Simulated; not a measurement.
# BRh: a trial structure relaxed, part 3 of 4

Where does BRh go from the start given, zinc blende type (F-43m, No. 216)?

DFT PBE, scalar-relativistic, plane waves, PAW. Earlier steps stand in the parts before.

### 4 Relaxing cell and atoms

Contents of input.yaml:

```yaml
crystal:
  lattice:
    - [0.0, 2.3302476336, 2.3302476336]
    - [2.3302476336, 0.0, 2.3302476336]
    - [2.3302476336, 2.3302476336, 0.0]
  atoms:
    - { symbol: B, position: [0.0, 0.0, 0.0] }
    - { symbol: Rh, position: [0.25, 0.25, 0.25] }
basis:
  ecutwfc: 420
kpoints:
  mp_grid: { grid: [10, 10, 10] }
hamiltonian:
  xc: pbe
scf:
  occupations: { method: gaussian, width: 0.02 }
output:
  forces: true
  stress: true
  eigenvalues: true
relax:
  adjacent_minimum: "off"
  f_tol: 0.01
  max_steps: 80
  cell: { stress_tol: 0.05 }
```

Command:

```sh
$ dft run input.yaml --threads 1 --pin off --max-ram 2560MiB --backend cpu --events-out ev --progress --plain --runs-dir out
```

The program printed, shortened:

```text
Warning: RAYON_NUM_THREADS=1 ignored (pool sized by the plan → 1); use --threads N
[...]
Pseudopotentials: kind: paw
Pseudopotential: B, paw, valence charge 3, recommended cutoff 420 eV (normal), B.paw
Pseudopotential: Rh, paw, valence charge 17, recommended cutoff 420 eV (normal), Rh.paw
Functional definition: PBE
[...]
Crystal: 2 atoms, lattice volume = 25.307 Å³
[...]
  F+E_penalty+E_count = -6558.78217924 eV   max|allowed force component| = 1.203e-16 eV/Å   (the final SCF, on the basis selected at the relaxed cell)
  cell:  # Å, volume = 25.3008 Å³
    - [-7.6430580493433856e-34, 2.3300658167624424, 2.3300658167624424]
    - [2.3300658167624424, 7.643058049343387e-34, 2.3300658167624424]
    - [2.3300658167624424, 2.3300658167624424, 6.11444643947471e-34]
  atoms:
    - { symbol: B, position: [-4.166894823942593e-34, 3.9602719401107285e-34, 3.7536490562788643e-34] }
    - { symbol: Rh, position: [0.25, 0.25, 0.25] }
```

It took 6.4 s on 1 thread of Arm Neoverse V1, shared host; peak memory 0.3 GiB.

The steps of the relaxation:

```
step  energy from step 1 (eV/cell)  largest force component (eV/Å)  pressure (GPa)  volume (Å³)
   1                        0.0000                          0.0000           -0.06        25.31
   2                        0.0000                          0.0000           -0.01        25.30
   3                        0.0000                          0.0000           -0.01        25.30
```

Step 1 is the start. Step 3 repeats the geometry before it on a plane-wave basis chosen anew for that cell, so its energy need not be comparable with the rows above.

Lengths and angles in the start's conventional setting:

|  | before | after | change |
| --- | --- | --- | --- |
| a (Å) | 4.660 | 4.660 | 0.0 % |
| b (Å) | 4.660 | 4.660 | 0.0 % |
| c (Å) | 4.660 | 4.660 | 0.0 % |
| volume (Å³/atom) | 12.65 | 12.65 | 0.0 % |
| shortest distance (Å) | 2.018 | 2.018 | 0.0 % |
| space group (0.01 Å) | F-43m | F-43m | same |

The run keeps the 24 symmetry operations of the start, so it could not have lowered the symmetry.

### 5 Second relaxation, mesh chosen anew

input.yaml, as its differences from that of step 4:

```diff
@@ -2,5 +2,5 @@
   lattice:
-    - [0.0, 2.3302476336, 2.3302476336]
-    - [2.3302476336, 0.0, 2.3302476336]
-    - [2.3302476336, 2.3302476336, 0.0]
+    - [0.0, 2.3300658168, 2.3300658168]
+    - [2.3300658168, 0.0, 2.3300658168]
+    - [2.3300658168, 2.3300658168, 0.0]
   atoms:
@@ -11,3 +11,3 @@
 kpoints:
-  mp_grid: { grid: [10, 10, 10] }
+  mp_grid: { grid: [14, 14, 14] }
 hamiltonian:
```

Command:

```sh
$ dft run input.yaml --threads 1 --pin off --max-ram 2560MiB --backend cpu --events-out ev --progress --plain --runs-dir out
```

The program printed, shortened:

```text
Warning: RAYON_NUM_THREADS=1 ignored (pool sized by the plan → 1); use --threads N
[...]
[... 4 set-up lines as earlier in the session ...]
[...]
Crystal: 2 atoms, lattice volume = 25.301 Å³
[...]
--- Relaxed structure (1 steps of the walk, 1 accepted, 1 SCFs on fresh bases) ---
  F+E_penalty+E_count = -6558.78398043 eV   max|allowed force component| = 4.256e-16 eV/Å   (the final SCF, on the basis selected at the relaxed cell)
  cell:  # Å, volume = 25.3008 Å³
    - [0.0, 2.3300658168, 2.3300658168]
    - [2.3300658168, 0.0, 2.3300658168]
    - [2.3300658168, 2.3300658168, 0.0]
  atoms:
    - { symbol: B, position: [0.0, 0.0, 0.0] }
    - { symbol: Rh, position: [0.24999999999999997, 0.24999999999999997, 0.24999999999999997] }
```

Run time: 9.2 s. Hardware: 1 thread of Arm Neoverse V1, shared host; peak memory 0.33 GiB.

Step by step:

```
step  energy from step 1 (eV/cell)  largest force component (eV/Å)  pressure (GPa)  volume (Å³)
   1                        0.0000                          0.0000            0.00        25.30
   2                        0.0000                          0.0000            0.00        25.30
```

Step 1 is the start. Step 2 repeats the geometry before it on a plane-wave basis chosen anew for that cell, so its energy need not be comparable with the rows above.

Lengths and angles in the start's conventional setting:

|  | before | after | change |
| --- | --- | --- | --- |
| a (Å) | 4.660 | 4.660 | 0.0 % |
| b (Å) | 4.660 | 4.660 | 0.0 % |
| c (Å) | 4.660 | 4.660 | 0.0 % |
| volume (Å³/atom) | 12.65 | 12.65 | 0.0 % |
| shortest distance (Å) | 2.018 | 2.018 | 0.0 % |
| space group (0.01 Å) | F-43m | F-43m | same |

The run keeps the 24 symmetry operations of the start, so it could not have lowered the symmetry.

### 6 Stability test: the unmoved cell on a coarse mesh

Contents of input.yaml:

```yaml
crystal:
  lattice:
    - [2.3300658168, 2.3300658168, 0.0]
    - [2.3300658168, -2.3300658168, 4.6601316336]
    - [2.3300658168, -2.3300658168, -4.6601316336]
  atoms:
    - { symbol: B, position: [0.0, 0.0, 0.0] }
    - { symbol: B, position: [0.5, 0.5, 1.0] }
    - { symbol: B, position: [0.5, 0.0, 0.5] }
    - { symbol: B, position: [0.0, 0.5, 0.5] }
    - { symbol: Rh, position: [0.5, 0.125, 0.875] }
    - { symbol: Rh, position: [0.0, 0.625, 0.875] }
    - { symbol: Rh, position: [0.0, 0.125, 0.375] }
    - { symbol: Rh, position: [0.5, 0.625, 0.375] }
basis:
  ecutwfc: 420
kpoints:
  mp_grid: { grid: [6, 4, 4] }
hamiltonian:
  xc: pbe
scf:
  occupations: { method: gaussian, width: 0.1 }
output:
  forces: true
  stress: true
  eigenvalues: true
```

Command:

```sh
$ dft run input.yaml --threads 1 --pin off --max-ram 2560MiB --backend cpu --events-out ev --progress --plain --runs-dir out
```

The program printed, shortened:

```text
[...]
SCF converged after 6 iterations
Free energy (F): -26235.124016 eV
[...]
E sigma→0 (E₀):  -26235.123766 eV
Entropy (-TS):   -0.000500 eV (-0.063 meV/atom)
Fermi energy:    14.009416 eV
[...]
--- Forces (eV/Å), atoms counted from 1 ---
  atom   1  B     -0.00000000    -0.00000000     0.00131553
  atom   2  B     -0.00000000    -0.00000000     0.00131553
  atom   3  B     -0.00000000    -0.00000000     0.00131553
[...]
  atom   5  Rh    -0.00000000     0.00000000    -0.00131846
  atom   6  Rh    -0.00000000     0.00000000    -0.00131846
  atom   7  Rh    -0.00000000     0.00000000    -0.00131846
  atom   8  Rh    -0.00000000     0.00000000    -0.00131846
[...]
--- Stress (GPa, compression-positive) ---
        0.063942       0.094937       0.000000
        0.094937       0.063942      -0.000000
        0.000000      -0.000000      -0.069654
  P = ⅓ Tr σ = 0.0194 GPa (0.194 kbar)
--- Band table (eV; the first three rows and the last of 28) ---
[...]
```

Run time: 9.9 s. Hardware: 1 thread of Arm Neoverse V1, shared host; peak memory 0.35 GiB.

The cell is 4 times the relaxed one, so that distortions of longer period can show.

(Part 3 of 4 ends here.)
